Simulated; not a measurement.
**Monolayer of MoS2, 3 atoms, biaxial strain +6.0 %**

Aim: the perfect cell at several levels of theory (PBEsol, HSE06 and r²SCAN), as the reference that defects and stacks are counted from.

Program: unnamed code, PAW, plane waves. These are calculated values, not measurements.

### Step 1. The system as built

3 atoms (1 Mo, 2 S); a = 3.329 Å, b = 3.329 Å, c = 18.000 Å, α = 90.00°, β = 90.00°, γ = 120.00°.

The runs, in order: (2) PBEsol relaxation at a 9×9×1 mesh, on 1 × NVIDIA GB300 with 8 threads of Arm Neoverse-V2; (3) HSE06 single point at a 6×6×1 mesh, on 1 × NVIDIA GB300 with 8 threads of Arm Neoverse-V2; (4) r²SCAN single point at a 6×6×1 mesh, on 1 × NVIDIA GB300 with 8 threads of Arm Neoverse-V2.

### Step 2. Relaxation of the positions (PBEsol)

in.yaml

```yaml
crystal:
  lattice:
    - [3.328981, 0.000000, 0.000000]
    - [-1.664490, 2.882982, 0.000000]
    - [0.000000, 0.000000, 18.000000]
  atoms:
    - { symbol: Mo, position: [0.333333, 0.666667, 0.500000] }
    - { symbol: S, position: [0.666667, 0.333333, 0.586577] }
    - { symbol: S, position: [0.666667, 0.333333, 0.413423] }
kpoints:
  mp_grid: { grid: [9, 9, 1] }
hamiltonian:
  xc: pbesol
scf:
  occupations: { method: fermi_dirac, width: 0.01 }
relax:
  f_tol: 0.03
  max_steps: 80
  escape_saddle: false
  adjacent_minimum: "off"
output:
  forces: true
  eigenvalues: true
  populations: true
```

The log of this run was not kept. Its report gave:

```csv
item,value
plane waves,3421
k points,12
bands,17
electrons,26
SCF iterations of the last step,5
free energy (eV),-6669.8432
E at zero smearing (eV),-6669.8432
Fermi energy (eV),-0.298
largest force (eV/Å),0.000 on atom 1
```

Run time: 2.7 s. Hardware: 1 × NVIDIA GB300 with 8 threads of Arm Neoverse-V2, shared host; peak host memory 1.3 GiB.

Recorded steps of the relaxation:

```csv
accepted step,energy change (eV),largest force component (eV/Å),SCF cycles
1,0.000,1.018,6
2,-0.017,0.956,6
3,-0.062,0.037,5
4,-0.062,0.037,5
5,-0.062,0.000,5
```

Largest shifts, less the median shift:

```csv
atom,shift (Å),dx,dy,dz
S2,0.059,0.000,0.000,-0.059
S3,0.059,0.000,0.000,0.059
Mo1,0.000,0.000,0.000,0.000
```

At a 9×9×1 mesh the filled levels end at -0.581 eV and the empty ones begin at -0.007 eV, a spacing of 0.57 eV.

The top filled level lies 5.65 eV and the lowest empty level 5.08 eV below the vacuum level.

### Step 3. HSE06 on the final geometry

in.yaml

```yaml
crystal:
  lattice:
    - [3.328981, 0.000000, 0.000000]
    - [-1.664490, 2.882982, 0.000000]
    - [0.000000, 0.000000, 18.000000]
  atoms:
    - { symbol: Mo, position: [0.333333, 0.666667, 0.500000] }
    - { symbol: S, position: [0.666667, 0.333333, 0.583290] }
    - { symbol: S, position: [0.666667, 0.333333, 0.416710] }
kpoints:
  mp_grid: { grid: [6, 6, 1] }
hamiltonian:
  xc: hse06
scf:
  occupations: { method: fermi_dirac, width: 0.01 }
output:
  forces: true
  eigenvalues: true
  populations: true
  eigenstates: { kpoints: [[0, 0, 0]], e_range: [-4.0, 4.0], localisation: true }
```

Log:

```text
Pseudopotentials: kind: paw
Functional definition: HSE06
  parameter a = 0.25
  parameter omega = 0.11/bohr
  exchange = pbe_x - a*pbe_x_sr(omega) + a*exact_x_sr(omega)
  correlation = pbe_c
Crystal: 3 atoms, lattice volume = 172.753 Å³
Basis set: ecut = 420 eV, 3421 PW (Γ), exchange–correlation on 48×48×250 points (8 copies of the dense FFT grid, shifted against one another)
Bands: 17, of which v1, the nominal top of the filled ones, is band 13 counted from 1 (12 counted from 0)
Symmetry: 12 space group operations
Space group: P-6m2 (ITA 187), of the structure as read, at distance tolerance 5.6e-5 Å
k-points: 7 of 36 (time reversal used)
Non-local potential: Mo, projectors of the file, l = 0: 3, l = 1: 2, l = 2: 2, l = 3: 1
Non-local potential: S, projectors of the file, l = 0: 2, l = 1: 2, l = 2: 2
PAW form: soft (Blöchl's): semilocal exchange-correlation on the pseudo side does not see the compensation charge
PAW frozen core: Mo, regenerated for the run's functional, and the local potential with it (the file was generated under x = pbe(κ = 0.804, μ = 0.2195149727645171), c = pbe(β = 0.06672455060314922))
PAW frozen core: S, regenerated for the run's functional, and the local potential with it (the file was generated under x = pbe(κ = 0.804, μ = 0.2195149727645171), c = pbe(β = 0.06672455060314922))
PAW one-centre angular grid: Mo, 590 points (default); XC on 64 Gauss nodes
PAW one-centre angular grid: S, 110 points (default); XC on 64 Gauss nodes
Initial density: superposition of atomic densities (neutral atoms: chi_scale 0, normalization atom), corrected by the library's trained network
Initial wavefunctions: pseudopotential atomic-orbital guess
Functional: x = pbe(κ = 0.804, μ = 0.2195149727645171), c = pbe(β = 0.06672455060314922), warm-up for x = pbe(κ = 0.804, μ = 0.2195149727645171) + 0.25 (exact − pbe) at short range (hse, ω = 0.20786987370883472 Å⁻¹), c = pbe(β = 0.06672455060314922); HSE06 as pw.x's `hse` composes it (authors' and Libxc's form: `xc: wpbeh`)
SCF iter   1: F=—  HF=-6762.628628 eV  |F-HF|=—  |Δ(HF+E_count)|=         —  Δρ=3.02e-3  dr2=6.48e-3  ethr=1.77e-3  ⟨swp⟩=5.3  Hψ=496  notcnv=0
preconditioner: auto → none  [insulator: Δε(μ)=0.600 eV  Ē_g=7.703 eV  σ=0.010 eV  W_gap=1.00  n_scr=10 (ndim 8)  ℏωp=12.0 eV  f_vac=0.639  D(μ)=0.00/eV (n_scr^D=0)]
SCF iter   2: F=—  HF=-6762.634871 eV  |F-HF|=—  |Δ(HF+E_count)|=   6.24e-3  Δρ=1.63e-3  dr2=4.15e-3  ethr=2.49e-5  ⟨swp⟩=4.0  Hψ=358  notcnv=0
SCF iter   3: F=—  HF=-6762.637721 eV  |F-HF|=—  |Δ(HF+E_count)|=   2.85e-3  Δρ=1.65e-3  dr2=1.07e-2  ethr=1.60e-5  ⟨swp⟩=4.0  Hψ=328  notcnv=0  recentre
iter 4 solved again at ethr=4.48e-7 eV; its pass at ethr=1.60e-5 eV (dr2=1.16e-4 eV) is discarded
SCF iter   4: F=—  HF=-6762.636872 eV  |F-HF|=—  |Δ(HF+E_count)|=   8.48e-4  Δρ=4.51e-4  dr2=1.19e-4  ethr=4.48e-7  ⟨swp⟩=3.0  Hψ=534  notcnv=0
SCF iter   5: F=-6762.637065 eV  HF=-6762.637060 eV  |F-HF|=4.97e-6  |Δ(HF+E_count)|=   1.88e-4  Δρ=8.20e-5  dr2=4.76e-6  ethr=4.48e-7  ⟨swp⟩=3.0  Hψ=270  notcnv=0
SCF 1 stopped early in 5 iterations: F = -6762.637065 eV  dr2 = 4.76e-6
Initial density: handed on by an earlier stage of this run
Initial wavefunctions: those handed on with the density
Functional: x = pbe(κ = 0.804, μ = 0.2195149727645171) + 0.25 (exact − pbe) at short range (hse, ω = 0.20786987370883472 Å⁻¹), c = pbe(β = 0.06672455060314922); HSE06 as pw.x's `hse` composes it (authors' and Libxc's form: `xc: wpbeh`)
Exchange kernel: α = 0.2500, screened, ω = 0.2079 Å⁻¹, Wigner–Seitz truncation, v(0) = 1043.8705 eV·Å³, q-mesh 6×6×1, nearest image of the exchange supercell L = 18.00 Å, pair-density grid 18×18×80, without the augmentation charges, whose exchange is taken in its separable form by FFT convolution over the k-point mesh (sized by the pseudopotential files, 20×20×125 at the most), smooth part of the [...]
Frozen-core exchange: fock
SCF iter   1: F=—  HF=-6765.569018 eV  |F-HF|=—  |Δ(HF+E_count)|=         —  Δρ=7.12e-3  dr2=1.82e-1  ethr=1.83e-7  ⟨swp⟩=7.7  Hψ=655  notcnv=0
preconditioner: auto → none  [insulator: Δε(μ)=1.039 eV  Ē_g=9.181 eV  σ=0.010 eV  W_gap=1.00  n_scr=10 (ndim 8)  ℏωp=12.0 eV  f_vac=0.639  D(μ)=0.00/eV (n_scr^D=0)]
SCF iter   2: F=—  HF=-6765.610876 eV  |F-HF|=—  |Δ(HF+E_count)|=   4.19e-2  Δρ=9.56e-3  dr2=4.75e-1  ethr=1.83e-7  ⟨swp⟩=6.1  Hψ=604  notcnv=0  recentre
SCF iter   3: F=—  HF=-6765.535742 eV  |F-HF|=—  |Δ(HF+E_count)|=   7.51e-2  Δρ=2.02e-3  dr2=9.90e-3  ethr=1.83e-7  ⟨swp⟩=6.0  Hψ=576  notcnv=0
SCF iter   4: F=—  HF=-6765.541769 eV  |F-HF|=—  |Δ(HF+E_count)|=   6.03e-3  Δρ=1.03e-3  dr2=2.36e-3  ethr=1.83e-7  ⟨swp⟩=4.4  Hψ=461  notcnv=0
SCF iter   5: F=—  HF=-6765.541280 eV  |F-HF|=—  |Δ(HF+E_count)|=   4.89e-4  Δρ=2.76e-4  dr2=1.27e-4  ethr=1.83e-7  ⟨swp⟩=4.0  Hψ=401  notcnv=0
SCF iter   6: F=—  HF=-6765.541639 eV  |F-HF|=—  |Δ(HF+E_count)|=   3.59e-4  Δρ=2.31e-4  dr2=1.93e-4  ethr=1.83e-7  ⟨swp⟩=3.7  Hψ=292  notcnv=0
SCF iter   7: F=-6765.541603 eV  HF=-6765.541603 eV  |F-HF|=1.99e-7  |Δ(HF+E_count)|=   3.58e-5  Δρ=1.83e-5  dr2=2.15e-6  ethr=1.83e-7  ⟨swp⟩=3.0  Hψ=250  notcnv=0
SCF 2 stopped early in 7 iterations: F = -6765.541603 eV  dr2 = 2.15e-6
  Residual-converged pass: ⟨swp⟩=5.0  Hψ=407  notcnv=0  max |occ|·‖R‖ = 6.4e-6 eV (tolerance 6.7e-6 eV)  dr2=2.16e-6  dr2_onsite=3.13e-8  max |Δocc| = 0.0e0
[... from here the SCF cycle lines were not kept, up to the last twenty ...]
hybrid outer 1: dexx = +9.761e-3 eV, tail = 1.68e-5 eV
SCF iter   1: F=—  HF=-6765.541553 eV  |F-HF|=—  |Δ(HF+E_count)|=         —  Δρ=3.22e-5  dr2=9.42e-7  ethr=3.23e-7  ⟨swp⟩=3.0  Hψ=279  notcnv=0
preconditioner: auto → none  [insulator: Δε(μ)=0.979 eV  Ē_g=9.071 eV  σ=0.010 eV  W_gap=1.00  n_scr=10 (ndim 8)  ℏωp=12.0 eV  f_vac=0.639  D(μ)=0.00/eV (n_scr^D=0)]
SCF iter   2: F=—  HF=-6765.541553 eV  |F-HF|=—  |Δ(HF+E_count)|=   2.05e-7  Δρ=9.62e-6  dr2=1.38e-7  ethr=3.03e-9  ⟨swp⟩=3.1  Hψ=272  notcnv=0
SCF iter   3: F=—  HF=-6765.541554 eV  |F-HF|=—  |Δ(HF+E_count)|=   4.50e-7  Δρ=6.67e-6  dr2=4.98e-8  ethr=1.39e-10  ⟨swp⟩=4.0  Hψ=325  notcnv=0
SCF iter   4: F=—  HF=-6765.541554 eV  |F-HF|=—  |Δ(HF+E_count)|=   1.68e-8  Δρ=1.13e-6  dr2=8.86e-9  ethr=1.39e-10  ⟨swp⟩=3.0  Hψ=229  notcnv=0
SCF iter   5: F=—  HF=-6765.541554 eV  |F-HF|=—  |Δ(HF+E_count)|=   3.00e-8  Δρ=1.86e-6  dr2=4.26e-9  ethr=3.54e-12  ⟨swp⟩=4.0  Hψ=371  notcnv=0
SCF iter   6: F=-6765.541554 eV  HF=-6765.541554 eV  |F-HF|=5.05e-10  |Δ(HF+E_count)|=   2.22e-9  Δρ=9.26e-7  dr2=8.14e-10  ethr=3.54e-12  ⟨swp⟩=3.3  Hψ=283  notcnv=0
SCF 3 converged in 6 iterations: F = -6765.541554 eV  dr2 = 8.14e-10
  Residual-converged pass: ⟨swp⟩=3.0  Hψ=227  notcnv=0  max |occ|·‖R‖ = 5.3e-7 eV (tolerance 5.4e-7 eV)  dr2=8.16e-10  dr2_onsite=5.10e-11  max |Δocc| = 0.0e0
hybrid outer 2: dexx = +7.513e-7 eV, tail = 9.70e-9 eV, Δε = 1.68e-3 eV (about 4.40e-5 eV left of the loop's levels), ΔF = 2.21e-3 eV/Å (tail 4.23e-4)
NSCF: frozen V_eff on 1 k-points
hybrid SCF converged: 2 outer / 13 inner (+5 warm-up), last move |dexx| = 7.51e-7 eV, tail = 9.70e-9 eV
Stability not checked: this state was not tested for a lower state beside it, because the functional holds exact exchange (a hybrid, or Hartree-Fock), whose exchange loop this test does not read (fock_operator; see scf.lower_state_search)
Free energy (F): -6765.541554 eV
Harris-Foulkes:  -6765.541554 eV  (|F-HF|=5.05e-10)
Internal energy: -6765.541554 eV  (E = F + TS)
E sigma→0 (E₀):  -6765.541554 eV
Fermi energy:    -0.494809 eV
--- Per-component energies (eV) ---
  E_band       = -493.513814
  E_kinetic    = 649.018509
  E_local      = -12952.745377  (includes V_loc(G=0)·N_el)
  E_nonlocal   = 196.780967
  E_hartree    = 6104.036211
  E_xc         = -301.879044
  E_vxc        = -320.995173  (∫ρ·V_xc dr)
  E_exx        = -63.933534  (= α·E_x^exact, valence–valence)
  E_paw        = -4413.643248  (= ΣΔE_a)
  E_vpaw       = -145.778247  (= ΣTr[D̂ρ^β])
  E_aug_tail   = 0.000047  (compensation charges beyond the density's cutoff)
  E_ewald      = 4017.449856
  E_core_change = -0.625942  (= ΣΔE_core)
  E_smearing   = -0.000000  (= −TS)
  E_closure    = -0.000000  (closes the sum)
  Σ components = -6765.541554   (vs F -6765.541554, Δ=9.09e-13)
--- Forces (eV/Å), atoms counted from 1 ---
  atom   1  Mo    -0.00000000    -0.00000000     0.00000000
  atom   2  S      0.00000000    -0.00000000    -0.07604451
  atom   3  S      0.00000000    -0.00000000     0.07604451
  max |Σ_I F_I| component: 3.70e-17 eV/Å
--- Band table (eV; the first three rows and the last of 7) ---
  k-point 0: bands = ["-66.4761", "-39.1085", "-39.0294", "-39.0294", "-16.8375", "-15.2384", "-7.4593", "-4.8449", "-4.8449", "-3.5182", "-3.5182", "-2.9383", "-0.9809", "1.7288", "1.7288", "2.1267", "2.1267"]
  k-point 1: bands = ["-66.4695", "-39.1062", "-39.0941", "-39.0473", "-16.4781", "-15.1197", "-7.0852", "-5.5128", "-4.5672", "-4.4496", "-4.0395", "-2.5264", "-1.4868", "1.5987", "1.6169", "1.7053", "2.3716"]
  k-point 2: bands = ["-66.4564", "-39.2574", "-39.0828", "-39.0649", "-15.6735", "-14.8560", "-7.1597", "-5.8470", "-5.7693", "-4.8265", "-3.5830", "-2.9501", "-2.3495", "1.1087", "1.4765", "2.5100", "3.2875"]
  k-point 6: bands = ["-66.4465", "-39.2519", "-39.2272", "-39.0430", "-14.9884", "-14.5948", "-7.1455", "-6.3627", "-5.7691", "-5.5434", "-4.4310", "-3.5554", "-1.5768", "-0.0019", "2.5344", "2.6991", "3.7923"]
--- Löwdin populations: 3 sites ---
  site symbol       q [e]
     0     Mo     13.5516
     1      S      6.1148
     2      S      6.1148
  spilling = 0.008419 (of n_electrons = 26.000000)
```

It took 4.4 s on 1 × NVIDIA GB300 with 8 threads of Arm Neoverse-V2, shared host; peak host memory 2.1 GiB.

At a 6×6×1 mesh the filled levels end at -0.981 eV and the empty ones begin at -0.002 eV, a spacing of 0.98 eV.

The largest force by HSE06 is only 0.08 eV/Å (on S2), so the positions lie close to this level's own in this cell.

Planar mean of the electrostatic potential energy along c, from the vacuum level:

| z (Å) | v (eV) |
| --- | --- |
| 0.00 | 0.00 |
| 0.29 | 0.00 |
| 0.58 | 0.00 |
| 0.86 | 0.00 |
| 1.15 | 0.00 |
| 1.58 | 0.00 |
| 1.87 | 0.00 |
| 2.16 | 0.00 |
| 2.45 | 0.00 |
| 2.74 | 0.00 |
| 3.02 | 0.00 |
| 3.31 | 0.00 |
| 3.60 | 0.00 |
| 3.89 | 0.00 |
| 4.18 | 0.00 |
| 4.61 | -0.01 |
| 4.90 | -0.01 |
| 5.18 | -0.03 |
| 5.47 | -0.08 |
| 5.76 | -0.19 |
| 6.05 | -0.48 |
| 6.34 | -1.20 |
| 6.62 | -3.02 |
| 6.91 | -7.26 |
| 7.20 | -11.22 |
| 7.63 | -13.00 |
| 7.92 | -12.77 |
| 8.21 | -12.74 |
| 8.50 | -16.81 |
| 8.78 | -21.65 |
| 9.07 | -22.84 |
| 9.36 | -19.50 |
| 9.65 | -14.28 |
| 9.94 | -12.43 |
| 10.22 | -13.04 |
| 10.66 | -12.19 |
| 10.94 | -9.57 |
| 11.23 | -4.85 |
| 11.52 | -1.90 |
| 11.81 | -0.75 |
| 12.10 | -0.30 |
| 12.38 | -0.12 |
| 12.67 | -0.05 |
| 12.96 | -0.02 |
| 13.25 | -0.01 |
| 13.68 | 0.00 |
| 13.97 | 0.00 |
| 14.26 | 0.00 |
| 14.54 | 0.00 |
| 14.83 | 0.00 |
| 15.12 | 0.00 |
| 15.41 | 0.00 |
| 15.70 | 0.00 |
| 15.98 | 0.00 |
| 16.27 | 0.00 |
| 16.70 | 0.00 |
| 16.99 | 0.00 |
| 17.28 | 0.00 |
| 17.57 | 0.00 |
| 17.86 | 0.00 |

The top filled level lies 6.09 eV and the lowest empty level 5.11 eV below the vacuum level.

### Step 4. r²SCAN single point

in.yaml: that of step 3 with these lines changed.

```diff
@@ -12,3 +12,3 @@
 hamiltonian:
-  xc: hse06
+  xc: r2scan
 scf:
```

From the report of the run (the log itself wasn't saved):

```csv
item,value
plane waves,4325
k points,7
bands,17
electrons,26
SCF iterations,7
free energy (eV),-6781.9304
E at zero smearing (eV),-6781.9304
Fermi energy (eV),-0.382
largest force (eV/Å),0.214 on atom 2
```

Wall time 1.8 s (1 × NVIDIA GB300 with 8 threads of Arm Neoverse-V2, shared host); peak host memory 1.7 GiB.

Top filled level -0.695 eV, lowest empty level -0.062 eV: 0.63 eV apart at a 6×6×1 mesh.

On these atoms r²SCAN leaves forces up to 0.21 eV/Å (on S2), as they were relaxed at another level of theory (and may have been on other k points).

The top filled level lies 5.81 eV and the lowest empty level 5.17 eV below the vacuum level.

### Step 5. What came out

```
             level         time  k points  top filled to lowest empty (eV)  top filled below vacuum (eV)  energy (eV/atom)
PBEsol, relaxation  2.7 s (GPU)     9×9×1                             0.57                          5.65        -2223.2811
             HSE06  4.4 s (GPU)     6×6×1                             0.98                          6.09        -2255.1805
            r²SCAN  1.8 s (GPU)     6×6×1                             0.63                          5.81        -2260.6435
```

```
     quantity                             value
   relaxation  5 recorded steps, 0.06 eV gained
largest shift      0.06 Å (S2 and others alike)
```

**In words.** The relaxation lowers the energy by 0.06 eV; the largest shift is 0.06 Å (S2 and others alike). At the same k points, r²SCAN gives a spacing 0.35 eV smaller than the 0.98 eV of HSE06. The relaxation ran on other k points, so part of any difference from the later rows can come from the mesh. 
